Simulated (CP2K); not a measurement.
# CH8BNSi2 (SMILES C[SiH]1[SiH2]B1N): GFN2-xTB

Aim: the vertical ionisation energy of CH8BNSi2 at GFN2-xTB, from 2 runs. 

Program for the calculation: CP2K 2026.2.

2 further runs of the same task are left out: 1 that didn't finish, 1 set aside as unsound or not needed.

## (1) Starting point

The species is CH8BNSi2 (13 atoms), meant as a singlet with charge 0. As SMILES, `C[SiH]1[SiH2]B1N`. Geometry: a rough force-field guess.

Bond lengths: C1–Si2 1.799 Å, Si2–Si3 2.035 Å, Si2–B4 2.082 Å, Si3–B4 2.065 Å, B4–N5 1.460 Å, C1–H6 1.115 Å, C1–H7 1.136 Å, C1–H8 1.157 Å, Si2–H9 1.428 Å, Si3–H10 1.500 Å, Si3–H11 1.485 Å, N5–H12 1.021 Å, N5–H13 1.097 Å. Some angles: C1–Si2–Si3 114.2°, C1–Si2–B4 112.4°, Si3–Si2–B4 60.2°, Si2–Si3–B4 61.0°, Si2–B4–Si3 58.8°, Si2–B4–N5 148.0°, Si3–B4–N5 153.0°, C1–Si2–H9 121.4°, Si3–Si2–H9 120.3°, B4–Si2–H9 111.9°.

## (2) The energy at GFN2-xTB

Contents of gas.inp:

```
&GLOBAL
 PROJECT_NAME gas
 RUN_TYPE ENERGY
 PRINT_LEVEL MEDIUM
&END GLOBAL
&FORCE_EVAL
 METHOD Quickstep
 &DFT
  &QS
   METHOD XTB
   EPS_DEFAULT 1.0E-10
   &XTB
    GFN_TYPE TBLITE
    &TBLITE
     METHOD GFN2
    &END TBLITE
    CHECK_ATOMIC_CHARGES F
   &END XTB
  &END QS
  &POISSON
   PERIODIC NONE
   POISSON_SOLVER ANALYTIC
  &END POISSON
  &SCF
   SCF_GUESS ATOMIC
   EPS_SCF 1.0E-06
   MAX_SCF 150
   ADDED_MOS 8
   &DIAGONALIZATION
    ALGORITHM STANDARD
   &END DIAGONALIZATION
   &MIXING
    METHOD DIRECT_P_MIXING
    ALPHA 0.4
   &END MIXING
   &SMEAR ON
    METHOD FERMI_DIRAC
    ELECTRONIC_TEMPERATURE [K] 300
   &END SMEAR
  &END SCF
  ! extra output
  &PRINT
   &MOMENTS
    PERIODIC F
    REFERENCE COM
    MAX_MOMENT 1
   &END MOMENTS
   &MO ON
    ENERGIES T
    OCCUPATION_NUMBERS T
    NDIGITS 6
    &EACH
     QS_SCF 0
    &END EACH
    ADD_LAST NUMERIC
   &END MO
   &HIRSHFELD OFF
   &END HIRSHFELD
  &END PRINT
 &END DFT
 ! atoms, cell and kinds
 &SUBSYS
  &CELL
   ABC 13.6 12.3 12.1
   PERIODIC NONE
  &END CELL
  &COORD
   UNIT bohr
   C     -3.5950150     0.2902619    -1.0591915
   Si    -0.7840474    -1.6075900    -0.8135271
   Si     0.5962086    -1.9282765     2.7610788
   B      2.3589451     0.4998326     0.2658845
   N      4.2087980     2.4420931    -0.3824806
   H     -5.3770267    -0.8331802    -1.0206411
   H     -3.7135008     1.7474297     0.5128717
   H     -3.5787633     1.4503648    -2.9118790
   H     -0.1662959    -3.4557422    -2.6811434
   H      2.3706614    -4.0587538     3.3465160
   H     -0.6563019    -0.5397058     4.8537616
   H      5.2335965     1.8033656    -1.8872695
   H      3.1409138     4.1239493    -0.9556345
  &END COORD
  &TOPOLOGY
   &CENTER_COORDINATES
   &END CENTER_COORDINATES
  &END TOPOLOGY
 &END SUBSYS
&END FORCE_EVAL
```

Run with:

```sh
$ OMP_NUM_THREADS=1 cp2k.psmp -i gas.inp > gas.out 2>&1
```

The program printed (excerpt; [...] marks lines left out):

```text
CP2K| version string:                                       CP2K version 2026.2
[...]
 GLOBAL| Method name                                                        CP2K
[...]
 GLOBAL| Run type                                                         ENERGY
[...]
                             - Atoms:                                         13
[...]
                             - Spherical basis functions:                     38
[...]
 Number of electrons:                                                         28
[...]
  *** SCF run converged in    19 steps ***
[...]
  Fermi energy:                                                -0.27595733458525
[...]
 TB_DIPOLE| Moment [Debye]          1.02620735       0.45962004      -0.77539618
 TB_DIPOLE| Derivative [a.u.]       0.00000000       0.00000000       0.00000000
[...]
 ENERGY| Total FORCE_EVAL ( QS ) energy [hartree]            -13.632653936185260
[...]
```

Wall time 0.84 s (1 thread of Intel Xeon 6975P-C (Granite Rapids), shared host); peak memory 0.19 GiB.

## (3) The doublet cation, same level

Contents of molecule.inp:

```
&GLOBAL
   PROJECT_NAME molecule
   RUN_TYPE ENERGY
   PRINT_LEVEL MEDIUM
&END
&FORCE_EVAL
   METHOD QUICKSTEP
   &DFT
      CHARGE 1
      MULTIPLICITY 2
      UKS T
      &QS
         METHOD XTB
         EPS_DEFAULT 1.0E-10
         &XTB
            GFN_TYPE TBLITE
            &TBLITE
               METHOD GFN2
            &END
            CHECK_ATOMIC_CHARGES F
         &END
      &END
      &POISSON
         PERIODIC NONE
         POISSON_SOLVER ANALYTIC
      &END
      &SCF
         SCF_GUESS ATOMIC
         EPS_SCF 1.0E-06
         MAX_SCF 150
         ADDED_MOS 2
         &DIAGONALIZATION
            ALGORITHM STANDARD
         &END
         &MIXING
            METHOD DIRECT_P_MIXING
            ALPHA 0.4
         &END
      &END
      &PRINT
         &MOMENTS
            PERIODIC F
            REFERENCE COM
            MAX_MOMENT 1
         &END
         &MO ON
            ENERGIES T
            OCCUPATION_NUMBERS T
            NDIGITS 6
            &EACH
               QS_SCF 0
            &END
            ADD_LAST NUMERIC
         &END
         &HIRSHFELD OFF
         &END
      &END
   &END
   &SUBSYS
      &CELL
         ABC 13.6 12.3 12.1
         PERIODIC NONE
      &END
      &COORD
         UNIT bohr
         C     -3.5950150     0.2902619    -1.0591915
         Si    -0.7840474    -1.6075900    -0.8135271
         Si     0.5962086    -1.9282765     2.7610788
         B      2.3589451     0.4998326     0.2658845
         N      4.2087980     2.4420931    -0.3824806
         H     -5.3770267    -0.8331802    -1.0206411
         H     -3.7135008     1.7474297     0.5128717
         H     -3.5787633     1.4503648    -2.9118790
         H     -0.1662959    -3.4557422    -2.6811434
         H      2.3706614    -4.0587538     3.3465160
         H     -0.6563019    -0.5397058     4.8537616
         H      5.2335965     1.8033656    -1.8872695
         H      3.1409138     4.1239493    -0.9556345
      &END
      &TOPOLOGY
         &CENTER_COORDINATES
         &END
      &END
   &END
&END
```

Run with:

```sh
$ OMP_NUM_THREADS=1 cp2k.psmp -i molecule.inp -o molecule.out
```

The program printed (excerpt; [...] marks lines left out):

```text
CP2K| version string:                                       CP2K version 2026.2
[...]
 GLOBAL| Method name                                                        CP2K
[...]
 GLOBAL| Run type                                                         ENERGY
[...]
                             - Atoms:                                         13
[...]
                             - Spherical basis functions:                     38
[...]
 Number of electrons:                                                         14
[...]
  *** SCF run converged in    20 steps ***
[...]
  Fermi energy:                                                -0.49359597962163
[...]
 TB_DIPOLE| Moment [Debye]          0.80007284       0.73820741      -0.93743125
 TB_DIPOLE| Derivative [a.u.]       0.00000000       0.00000000       0.00000000
[...]
 ENERGY| Total FORCE_EVAL ( QS ) energy [hartree]            -13.240198055336997
[...]
```

It took 0.88 s on 1 thread of Intel Xeon 6975P-C (Granite Rapids), shared host; peak memory 0.19 GiB.

## (4) Results

At GFN2-xTB:

```
                                                   quantity         value
                             singlet CH8BNSi2: total energy  -13.63265 Eh
singlet CH8BNSi2: dipole moment (from atomic charges alone)        1.37 D
                              singlet CH8BNSi2: HOMO energy      -8.09 eV
                              singlet CH8BNSi2: LUMO energy      -6.93 eV
                            singlet CH8BNSi2: HOMO–LUMO gap       1.15 eV
                               doublet cation: total energy  -13.24020 Eh
         doublet cation: HOMO energy (highest over α and β)     -13.57 eV
          doublet cation: LUMO energy (lowest over α and β)     -13.30 eV
         vertical ionisation energy (to the doublet cation)     10.679 eV
```

In words: The vertical ionisation energy comes to 10.68 eV (246 kcal/mol). No empirical shift is applied, and without it xTB methods put this difference several eV too high. The dipole (singlet CH8BNSi2) comes from point charges on the atoms alone, without atomic dipoles, so it is partial.
